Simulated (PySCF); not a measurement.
**CH₂BrF₃Ge: core binding energies at several levels of theory**

How much do the core binding energies of CH₂BrF₃Ge (`F[C](F)(F)[GeH2][Br]`) depend on the level of theory, and what does each level cost?

Computed with PySCF 2.14.0, with density-fitted response routines of our own, on a single molecule in the gas phase. Atoms are numbered from 0 throughout.

**1. The molecule as given**

8 atoms, charge 0, multiplicity 1; geometry from: GFN2-xTB. The atoms were then displaced at random by about 0.01 Å, so the start is not that level's minimum.

Bonds of the start (Å): F0–C1 1.34, C1–F2 1.33, C1–F3 1.35, C1–Ge4 2.02, Ge4–Br5 2.26, Ge4–H6 1.49, Ge4–H7 1.50.

**2. Geometry optimisation at PBE0-D3(BJ)/def2-SVP**

What the job is given:

```
{"job": {"xc": "PBE0", "basis": "def2-SVP", "d3": "d3bj", "grid": 1, "shake": 0.01, "kind": "geom"}, "charge": 0, "multiplicity": 1}
F      1.595190     0.237930    -1.119720
C      1.022900     0.008890     0.073200
F      1.390470     0.996010     0.893300
F      1.626370    -1.114980     0.527670
Ge    -0.980910    -0.191350    -0.024970
Br    -1.824690     1.762560    -0.794750
H     -1.295260    -1.294250    -0.980760
H     -1.478940    -0.423960     1.373550
```

Started as:

```sh
> OMP_NUM_THREADS=1 python probes_run.py task.json out
```

One launch serves the whole session: the jobs run in the order shown.

What it wrote:

```text
step   0  E = -4988.32124671  max force = 0.019055
step   1  E = -4988.32217426  max force = 0.015245
step   2  E = -4988.32308988  max force = 0.004470
step   3  E = -4988.32345438  max force = 0.003136
step   4  E = -4988.32354172  max force = 0.001888
step   5  E = -4988.32355122  max force = 0.000196
optimisation converged
```

It took 53 s on 1 thread of Arm Neoverse V2, shared host; peak memory 0.54 GiB.

The steps of the relaxation:

| step | energy from step 0 (eV) | largest force component (eV/Å) |
| --- | --- | --- |
| 0 | 0.0000 | 0.9798 |
| 1 | -0.0252 | 0.7839 |
| 2 | -0.0502 | 0.2299 |
| 3 | -0.0601 | 0.1613 |
| 4 | -0.0625 | 0.0971 |
| 5 | -0.0627 | 0.0101 |

Distances of close pairs at the start and the end, largest changes first:

| bond | before (Å) | after (Å) | change (Å) |
| --- | --- | --- | --- |
| Ge4–H6 | 1.493 | 1.531 | +0.038 |
| Ge4–Br5 | 2.263 | 2.294 | +0.030 |
| Ge4–H7 | 1.503 | 1.531 | +0.029 |
| C1–Ge4 | 2.016 | 1.997 | -0.019 |
| C1–F3 | 1.354 | 1.342 | -0.013 |
| F0–C1 | 1.343 | 1.334 | -0.009 |
| C1–F2 | 1.335 | 1.334 | -0.001 |

The next job starts from the end point, and lists it.

| at the end point | value |
| --- | --- |
| point group (found at 0.08 Å tolerance) | Cs |
| rotational constants (GHz, main isotopes) | 2.835, 0.855, 0.750 |
| dipole moment (D) | 1.88 |

**3. X-ray photoelectron lines: SCAN, X2C**

What the job is given:

```
{"job": {"kind": "xps"}, "charge": 0, "multiplicity": 1}
F      1.454931     0.099020    -1.291548
C      1.029806    -0.122836    -0.046906
F      1.610284     0.773219     0.752538
F      1.463326    -1.338083     0.320971
Ge    -0.961919    -0.069421     0.091862
Br    -1.626708     2.024756    -0.566630
H     -1.555704    -1.106830    -0.865295
H     -1.359292    -0.276530     1.556322
```

Method: delta-SCF UKS SCAN, pcX-2 on the ionised atom, pcseg-1 elsewhere, spin-free X2C.

What it wrote:

```text
ground state, core basis on atom 0 (F), 151 functions
  cycle   1  E = -5031.53953790  |g| = 8.47e-01
  cycle   2  E = -5031.25165215  |g| = 1.56e+00
  cycle   3  E = -5031.65937254  |g| = 6.14e-02
  cycle   4  E = -5031.65984509  |g| = 4.77e-02
  cycle   5  E = -5031.66021341  |g| = 1.26e-02
  cycle   6  E = -5031.66023335  |g| = 3.63e-03
  cycle   7  E = -5031.66023538  |g| = 1.34e-03
  cycle   8  E = -5031.66024050  |g| = 1.69e-04
  E(ground) = -5031.92988074 Eh
hole in F 1s of atom 0
  cycle   1  E = -5005.25624913  |g| = 2.58e+00
  cycle   2  E = -5003.30012142  |g| = 2.64e+00
  cycle   3  E = -5005.36125400  |g| = 1.13e+00
  cycle   4  E = -5006.11125883  |g| = 3.36e-01
  cycle   5  E = -5006.13433692  |g| = 1.91e-01
  cycle   6  E = -5006.14458496  |g| = 7.55e-02
  cycle   7  E = -5006.14642954  |g| = 1.41e-02
  cycle   8  E = -5006.14649953  |g| = 7.82e-03
  cycle   9  E = -5006.14651689  |g| = 1.62e-03
  cycle  10  E = -5006.14651886  |g| = 5.86e-04
  cycle  11  E = -5006.14651892  |g| = 2.30e-04
  E(ion) = -5006.42269383 Eh   <S^2> = 0.7572   hole on atom = 1.000   binding energy = 694.086 eV
ground state, core basis on atom 1 (C), 151 functions
  cycle   1  E = -5031.62747858  |g| = 1.10e-01
  cycle   2  E = -5031.62462249  |g| = 1.64e-01
  cycle   3  E = -5031.62877438  |g| = 1.86e-02
  cycle   4  E = -5031.62881393  |g| = 8.09e-03
  cycle   5  E = -5031.62882762  |g| = 1.15e-03
  cycle   6  E = -5031.62882881  |g| = 4.20e-04
  E(ground) = -5031.89558249 Eh
hole in C 1s of atom 1
  cycle   1  E = -5020.12864871  |g| = 1.50e+00
  cycle   2  E = -5010.84119840  |g| = 3.89e+00
  cycle   3  E = -5020.28025095  |g| = 8.54e-01
  cycle   4  E = -5020.57799067  |g| = 5.60e-01
  cycle   5  E = -5020.66764831  |g| = 2.04e-01
  cycle   6  E = -5020.67898673  |g| = 9.80e-02
  cycle   7  E = -5020.68234139  |g| = 2.02e-02
  cycle   8  E = -5020.68247249  |g| = 7.20e-03
  cycle   9  E = -5020.68249811  |g| = 3.90e-03
  cycle  10  E = -5020.68250797  |g| = 1.40e-03
  cycle  11  E = -5020.68251035  |g| = 4.72e-04
  E(ion) = -5020.95237564 Eh   <S^2> = 0.7726   hole on atom = 1.000   binding energy = 297.780 eV
```

Run time: 11 s. Hardware: 1 thread of Arm Neoverse V2, shared host; peak memory 0.46 GiB.

The holes in one table. −ε is the ground-state orbital energy:

| hole | stands for | environment | ΔSCF (eV) | −ε (eV) | ⟨S²⟩ |
| --- | --- | --- | --- | --- | --- |
| F1s on F0 | F0, F2, F3 | fluorine of a CF3 group | 694.09 | 668.1 | 0.757 |
| C1s on C1 | C1 | CF3 carbon | 297.78 | 280.6 | 0.773 |

Each hole run stands for the others of its class of like atoms.

**4. Core-electron binding energies: B3LYP, X2C**

Same as in step 3 but for these lines:

```diff
@@ -1,2 +1,2 @@
-{"job": {"kind": "xps"}, "charge": 0, "multiplicity": 1}
+{"job": {"kind": "xps", "xc": "B3LYP"}, "charge": 0, "multiplicity": 1}
 F      1.454931     0.099020    -1.291548
```

Level: delta-SCF UKS B3LYP, pcX-2 on the ionised atom, pcseg-1 elsewhere, spin-free X2C.

What it wrote:

```text
ground state, core basis on atom 0 (F), 151 functions
  cycle   1  E = -5031.72870142  |g| = 8.80e-01
  cycle   2  E = -5031.49556848  |g| = 1.48e+00
  cycle   3  E = -5031.86948014  |g| = 3.77e-02
  cycle   4  E = -5031.86962481  |g| = 2.91e-02
  cycle   5  E = -5031.86974882  |g| = 8.66e-03
  cycle   6  E = -5031.86975922  |g| = 1.60e-03
  cycle   7  E = -5031.86976217  |g| = 3.93e-04
  E(ground) = -5031.87708840 Eh
hole in F 1s of atom 0
  cycle   1  E = -5005.47801465  |g| = 2.60e+00
  cycle   2  E = -5005.27570853  |g| = 2.24e+00
  cycle   3  E = -5006.28661302  |g| = 5.04e-01
  cycle   4  E = -5006.32371688  |g| = 3.90e-01
  cycle   5  E = -5006.37487507  |g| = 3.07e-02
  cycle   6  E = -5006.37514903  |g| = 1.16e-02
  cycle   7  E = -5006.37521215  |g| = 2.09e-03
  cycle   8  E = -5006.37521295  |g| = 9.22e-04
  cycle   9  E = -5006.37521326  |g| = 4.06e-04
  E(ion) = -5006.38261091 Eh   <S^2> = 0.7550   hole on atom = 1.000   binding energy = 693.740 eV
ground state, core basis on atom 1 (C), 151 functions
  cycle   1  E = -5031.83080645  |g| = 8.89e-02
  cycle   2  E = -5031.82936196  |g| = 1.24e-01
  cycle   3  E = -5031.83180559  |g| = 8.55e-03
  cycle   4  E = -5031.83181427  |g| = 2.86e-03
  cycle   5  E = -5031.83181714  |g| = 4.35e-04
  E(ground) = -5031.83915293 Eh
hole in C 1s of atom 1
  cycle   1  E = -5020.33738065  |g| = 1.51e+00
  cycle   2  E = -5012.46399996  |g| = 3.53e+00
  cycle   3  E = -5020.52854177  |g| = 7.79e-01
  cycle   4  E = -5020.83481704  |g| = 3.94e-01
  cycle   5  E = -5020.87746055  |g| = 1.82e-01
  cycle   6  E = -5020.88685998  |g| = 5.86e-02
  cycle   7  E = -5020.88799840  |g| = 1.63e-02
  cycle   8  E = -5020.88808775  |g| = 4.23e-03
  cycle   9  E = -5020.88809521  |g| = 1.76e-03
  cycle  10  E = -5020.88809837  |g| = 7.05e-04
  cycle  11  E = -5020.88809823  |g| = 1.89e-04
  E(ion) = -5020.89548114 Eh   <S^2> = 0.7621   hole on atom = 1.000   binding energy = 297.792 eV
```

Run time: 23 s. Hardware: 1 thread of Arm Neoverse V2, shared host; peak memory 0.59 GiB.

The holes in one table. −ε is the ground-state orbital energy:

| hole | stands for | environment | ΔSCF (eV) | −ε (eV) | ⟨S²⟩ |
| --- | --- | --- | --- | --- | --- |
| F1s on F0 | F0, F2, F3 | fluorine of a CF3 group | 693.74 | 673.5 | 0.755 |
| C1s on C1 | C1 | CF3 carbon | 297.79 | 283.9 | 0.762 |

Each hole run stands for the others of its class of like atoms.

**5. Core holes by ΔSCF: PBE0, X2C**

Same as in step 4 but for these lines:

```diff
@@ -1,2 +1,2 @@
-{"job": {"kind": "xps", "xc": "B3LYP"}, "charge": 0, "multiplicity": 1}
+{"job": {"kind": "xps", "xc": "PBE0"}, "charge": 0, "multiplicity": 1}
 F      1.454931     0.099020    -1.291548
```

With the program's defaults for keys left out, this is: delta-SCF UKS PBE0, pcX-2 on the ionised atom, pcseg-1 elsewhere, spin-free X2C.

What it wrote:

```text
ground state, core basis on atom 0 (F), 151 functions
  cycle   1  E = -5030.76565163  |g| = 8.39e-01
  cycle   2  E = -5030.60132582  |g| = 1.31e+00
  cycle   3  E = -5030.89713362  |g| = 3.56e-02
  cycle   4  E = -5030.89728609  |g| = 2.35e-02
  cycle   5  E = -5030.89737594  |g| = 7.20e-03
  cycle   6  E = -5030.89738535  |g| = 1.59e-03
  cycle   7  E = -5030.89738546  |g| = 3.77e-04
  E(ground) = -5030.90314729 Eh
hole in F 1s of atom 0
  cycle   1  E = -5004.52317989  |g| = 2.60e+00
  cycle   2  E = -5004.50384897  |g| = 2.09e+00
  cycle   3  E = -5005.36493072  |g| = 4.29e-01
  cycle   4  E = -5005.38959477  |g| = 3.20e-01
  cycle   5  E = -5005.42328384  |g| = 1.95e-02
  cycle   6  E = -5005.42340499  |g| = 5.04e-03
  cycle   7  E = -5005.42342095  |g| = 1.60e-03
  cycle   8  E = -5005.42342216  |g| = 5.96e-04
  cycle   9  E = -5005.42342442  |g| = 2.12e-04
  E(ion) = -5005.42923824 Eh   <S^2> = 0.7557   hole on atom = 1.000   binding energy = 693.180 eV
ground state, core basis on atom 1 (C), 151 functions
  cycle   1  E = -5030.85907281  |g| = 1.06e-01
  cycle   2  E = -5030.85764835  |g| = 1.30e-01
  cycle   3  E = -5030.86030498  |g| = 1.34e-02
  cycle   4  E = -5030.86033210  |g| = 2.84e-03
  cycle   5  E = -5030.86033409  |g| = 3.87e-04
  E(ground) = -5030.86609864 Eh
hole in C 1s of atom 1
  cycle   1  E = -5019.38650666  |g| = 1.51e+00
  cycle   2  E = -5011.80679251  |g| = 3.42e+00
  cycle   3  E = -5019.58237147  |g| = 7.71e-01
  cycle   4  E = -5019.88973865  |g| = 3.59e-01
  cycle   5  E = -5019.92596222  |g| = 1.72e-01
  cycle   6  E = -5019.93470450  |g| = 5.03e-02
  cycle   7  E = -5019.93554020  |g| = 1.56e-02
  cycle   8  E = -5019.93562248  |g| = 3.95e-03
  cycle   9  E = -5019.93563352  |g| = 1.68e-03
  cycle  10  E = -5019.93563374  |g| = 7.85e-04
  cycle  11  E = -5019.93563442  |g| = 2.22e-04
  E(ion) = -5019.94144387 Eh   <S^2> = 0.7666   hole on atom = 1.000   binding energy = 297.275 eV
```

Wall time 22 s (1 thread of Arm Neoverse V2, shared host); peak memory 0.59 GiB.

Binding energies by hole, beside the orbital energy of the ground state; the difference holds orbital relaxation and, for a density functional, its self-interaction error:

| hole | stands for | environment | ΔSCF (eV) | −ε (eV) | ⟨S²⟩ |
| --- | --- | --- | --- | --- | --- |
| F1s on F0 | F0, F2, F3 | fluorine of a CF3 group | 693.18 | 675.9 | 0.756 |
| C1s on C1 | C1 | CF3 carbon | 297.27 | 285.3 | 0.767 |

Each hole run stands for the others of its class of like atoms.

**6. Core-electron binding energies: PBE, X2C**

Same as in step 5 but for these lines:

```diff
@@ -1,2 +1,2 @@
-{"job": {"kind": "xps", "xc": "PBE0"}, "charge": 0, "multiplicity": 1}
+{"job": {"kind": "xps", "xc": "PBE"}, "charge": 0, "multiplicity": 1}
 F      1.454931     0.099020    -1.291548
```

Level: delta-SCF UKS PBE, pcX-2 on the ionised atom, pcseg-1 elsewhere, spin-free X2C.

What it wrote:

```text
ground state, core basis on atom 0 (F), 151 functions
  cycle   1  E = -5030.66208004  |g| = 8.19e-01
  cycle   2  E = -5030.27757230  |g| = 1.71e+00
  cycle   3  E = -5030.77895891  |g| = 6.75e-02
  cycle   4  E = -5030.77942536  |g| = 5.79e-02
  cycle   5  E = -5030.77996276  |g| = 1.53e-02
  cycle   6  E = -5030.78000311  |g| = 4.16e-03
  cycle   7  E = -5030.78000542  |g| = 6.35e-04
  cycle   8  E = -5030.78000557  |g| = 1.48e-04
  E(ground) = -5030.78802803 Eh
hole in F 1s of atom 0
  cycle   1  E = -5004.41484425  |g| = 2.61e+00
  cycle   2  E = -5002.09024436  |g| = 2.86e+00
  cycle   3  E = -5004.37298045  |g| = 1.23e+00
  cycle   4  E = -5005.26408933  |g| = 4.12e-01
  cycle   5  E = -5005.30267639  |g| = 2.26e-01
  cycle   6  E = -5005.31593533  |g| = 1.05e-01
  cycle   7  E = -5005.31948666  |g| = 2.00e-02
  cycle   8  E = -5005.31963490  |g| = 7.89e-03
  cycle   9  E = -5005.31965513  |g| = 1.88e-03
  cycle  10  E = -5005.31965696  |g| = 5.09e-04
  cycle  11  E = -5005.31965674  |g| = 2.01e-04
  E(ion) = -5005.32773799 Eh   <S^2> = 0.7546   hole on atom = 1.000   binding energy = 692.810 eV
ground state, core basis on atom 1 (C), 151 functions
  cycle   1  E = -5030.74086884  |g| = 1.17e-01
  cycle   2  E = -5030.73697403  |g| = 1.79e-01
  cycle   3  E = -5030.74212847  |g| = 2.59e-02
  cycle   4  E = -5030.74223219  |g| = 8.70e-03
  cycle   5  E = -5030.74224489  |g| = 1.01e-03
  cycle   6  E = -5030.74224365  |g| = 3.86e-04
  E(ground) = -5030.75025682 Eh
hole in C 1s of atom 1
  cycle   1  E = -5019.29448109  |g| = 1.52e+00
  cycle   2  E = -5008.00012810  |g| = 4.10e+00
  cycle   3  E = -5019.19367306  |g| = 1.12e+00
  cycle   4  E = -5019.70163094  |g| = 6.62e-01
  cycle   5  E = -5019.80620295  |g| = 3.20e-01
  cycle   6  E = -5019.83799411  |g| = 1.45e-01
  cycle   7  E = -5019.84589414  |g| = 3.01e-02
  cycle   8  E = -5019.84607300  |g| = 1.50e-02
  cycle   9  E = -5019.84620457  |g| = 4.34e-03
  cycle  10  E = -5019.84621911  |g| = 6.75e-04
  cycle  11  E = -5019.84621676  |g| = 1.48e-04
  E(ion) = -5019.85430387 Eh   <S^2> = 0.7630   hole on atom = 1.000   binding energy = 296.494 eV
```

Run time: 7.6 s. Hardware: 1 thread of Arm Neoverse V2, shared host; peak memory 0.45 GiB.

Binding energies by hole, beside the orbital energy of the ground state; the difference holds orbital relaxation and, for a density functional, its self-interaction error:

| hole | stands for | environment | ΔSCF (eV) | −ε (eV) | ⟨S²⟩ |
| --- | --- | --- | --- | --- | --- |
| F1s on F0 | F0, F2, F3 | fluorine of a CF3 group | 692.81 | 661.8 | 0.755 |
| C1s on C1 | C1 | CF3 carbon | 296.49 | 275.7 | 0.763 |

Each hole run stands for the others of its class of like atoms.

**7. Core-electron binding energies: HF, X2C**

Same as in step 6 but for these lines:

```diff
@@ -1,2 +1,2 @@
-{"job": {"kind": "xps", "xc": "PBE"}, "charge": 0, "multiplicity": 1}
+{"job": {"kind": "xps", "xc": "HF"}, "charge": 0, "multiplicity": 1}
 F      1.454931     0.099020    -1.291548
```

Method: delta-SCF UKS HF, pcX-2 on the ionised atom, pcseg-1 elsewhere, spin-free X2C.

What it wrote:

```text
ground state, core basis on atom 0 (F), 151 functions
  cycle   1  E = -5026.64018829  |g| = 9.22e-01
  cycle   2  E = -5026.77188995  |g| = 5.82e-01
  cycle   3  E = -5026.83028486  |g| = 6.16e-02
  cycle   4  E = -5026.83165008  |g| = 2.12e-02
  cycle   5  E = -5026.83181280  |g| = 4.00e-03
  cycle   6  E = -5026.83182224  |g| = 9.89e-04
  cycle   7  E = -5026.83182282  |g| = 2.65e-04
  E(ground) = -5026.83182282 Eh
hole in F 1s of atom 0
  cycle   1  E = -5000.45966147  |g| = 2.56e+00
  cycle   2  E = -5001.12171887  |g| = 1.17e+00
  cycle   3  E = -5001.34580023  |g| = 9.50e-02
  cycle   4  E = -5001.34811451  |g| = 3.01e-02
  cycle   5  E = -5001.34846115  |g| = 1.26e-02
  cycle   6  E = -5001.34857130  |g| = 3.92e-03
  cycle   7  E = -5001.34858473  |g| = 1.34e-03
  cycle   8  E = -5001.34858687  |g| = 5.82e-04
  cycle   9  E = -5001.34858754  |g| = 2.23e-04
  E(ion) = -5001.34858754 Eh   <S^2> = 0.7619   hole on atom = 1.000   binding energy = 693.434 eV
ground state, core basis on atom 1 (C), 151 functions
  cycle   1  E = -5026.79430685  |g| = 7.21e-02
  cycle   2  E = -5026.79486300  |g| = 4.08e-02
  cycle   3  E = -5026.79511051  |g| = 4.25e-03
  cycle   4  E = -5026.79511486  |g| = 6.50e-04
  cycle   5  E = -5026.79511509  |g| = 2.25e-04
  E(ground) = -5026.79511509 Eh
hole in C 1s of atom 1
  cycle   1  E = -5015.28282943  |g| = 1.48e+00
  cycle   2  E = -5015.55422999  |g| = 9.51e-01
  cycle   3  E = -5015.81463109  |g| = 1.94e-01
  cycle   4  E = -5015.82804495  |g| = 4.67e-02
  cycle   5  E = -5015.82939018  |g| = 2.12e-02
  cycle   6  E = -5015.83013479  |g| = 1.35e-02
  cycle   7  E = -5015.83069258  |g| = 6.30e-03
  cycle   8  E = -5015.83082522  |g| = 1.73e-03
  cycle   9  E = -5015.83083007  |g| = 8.83e-04
  cycle  10  E = -5015.83083109  |g| = 3.96e-04
  E(ion) = -5015.83083109 Eh   <S^2> = 0.8087   hole on atom = 1.000   binding energy = 298.353 eV
```

Wall time 16 s (1 thread of Arm Neoverse V2, shared host); peak memory 0.54 GiB.

The holes in one table. −ε is the ground-state orbital energy:

| hole | stands for | environment | ΔSCF (eV) | −ε (eV) | ⟨S²⟩ |
| --- | --- | --- | --- | --- | --- |
| F1s on F0 | F0, F2, F3 | fluorine of a CF3 group | 693.43 | 717.6 | 0.762 |
| C1s on C1 | C1 | CF3 carbon | 298.35 | 313.3 | 0.809 |

Each hole run stands for the others of its class of like atoms.

**8. X-ray photoelectron lines: SCAN, X2C**

Same as in step 7 but for these lines:

```diff
@@ -1,2 +1,2 @@
-{"job": {"kind": "xps", "xc": "HF"}, "charge": 0, "multiplicity": 1}
+{"job": {"kind": "xps", "basis": "pcX-1"}, "charge": 0, "multiplicity": 1}
 F      1.454931     0.099020    -1.291548
```

With the program's defaults for keys left out, this is: delta-SCF UKS SCAN, pcX-1 on the ionised atom, pcseg-1 elsewhere, spin-free X2C.

What it wrote:

```text
ground state, core basis on atom 0 (F), 130 functions
  cycle   1  E = -5031.47375420  |g| = 8.42e-01
  cycle   2  E = -5031.19308180  |g| = 1.54e+00
  cycle   3  E = -5031.59230068  |g| = 5.90e-02
  cycle   4  E = -5031.59288376  |g| = 3.89e-02
  cycle   5  E = -5031.59315742  |g| = 1.23e-02
  cycle   6  E = -5031.59317498  |g| = 3.76e-03
  cycle   7  E = -5031.59317569  |g| = 1.14e-03
  cycle   8  E = -5031.59317927  |g| = 1.87e-04
  E(ground) = -5031.86280841 Eh
hole in F 1s of atom 0
  cycle   1  E = -5005.19813030  |g| = 2.57e+00
  cycle   2  E = -5003.29991243  |g| = 2.60e+00
  cycle   3  E = -5005.30331531  |g| = 1.11e+00
  cycle   4  E = -5006.03850704  |g| = 3.30e-01
  cycle   5  E = -5006.06134868  |g| = 1.89e-01
  cycle   6  E = -5006.07129680  |g| = 7.42e-02
  cycle   7  E = -5006.07308252  |g| = 1.36e-02
  cycle   8  E = -5006.07314559  |g| = 7.01e-03
  cycle   9  E = -5006.07316421  |g| = 1.48e-03
  cycle  10  E = -5006.07316334  |g| = 5.15e-04
  cycle  11  E = -5006.07316339  |g| = 2.13e-04
  E(ion) = -5006.34894318 Eh   <S^2> = 0.7567   hole on atom = 1.000   binding energy = 694.268 eV
ground state, core basis on atom 1 (C), 130 functions
  cycle   1  E = -5031.59247849  |g| = 3.89e-02
  cycle   2  E = -5031.59217843  |g| = 5.30e-02
  cycle   3  E = -5031.59273157  |g| = 8.76e-03
  cycle   4  E = -5031.59274524  |g| = 4.23e-03
  cycle   5  E = -5031.59274583  |g| = 5.76e-04
  cycle   6  E = -5031.59274890  |g| = 1.97e-04
  E(ground) = -5031.85929490 Eh
hole in C 1s of atom 1
  cycle   1  E = -5020.09346698  |g| = 1.50e+00
  cycle   2  E = -5011.15338211  |g| = 3.78e+00
  cycle   3  E = -5020.23404676  |g| = 8.57e-01
  cycle   4  E = -5020.54432376  |g| = 5.47e-01
  cycle   5  E = -5020.62889134  |g| = 2.16e-01
  cycle   6  E = -5020.64166691  |g| = 9.92e-02
  cycle   7  E = -5020.64517774  |g| = 1.85e-02
  cycle   8  E = -5020.64528859  |g| = 6.88e-03
  cycle   9  E = -5020.64531339  |g| = 3.82e-03
  cycle  10  E = -5020.64532575  |g| = 1.26e-03
  cycle  11  E = -5020.64532723  |g| = 4.41e-04
  E(ion) = -5020.91497436 Eh   <S^2> = 0.7727   hole on atom = 1.000   binding energy = 297.810 eV
```

Run time: 9 s. Hardware: 1 thread of Arm Neoverse V2, shared host; peak memory 0.37 GiB.

The holes in one table. −ε is the ground-state orbital energy:

| hole | stands for | environment | ΔSCF (eV) | −ε (eV) | ⟨S²⟩ |
| --- | --- | --- | --- | --- | --- |
| F1s on F0 | F0, F2, F3 | fluorine of a CF3 group | 694.27 | 667.7 | 0.757 |
| C1s on C1 | C1 | CF3 carbon | 297.81 | 280.5 | 0.773 |

Each hole run stands for the others of its class of like atoms.

(Continued in part 2 of 2.)
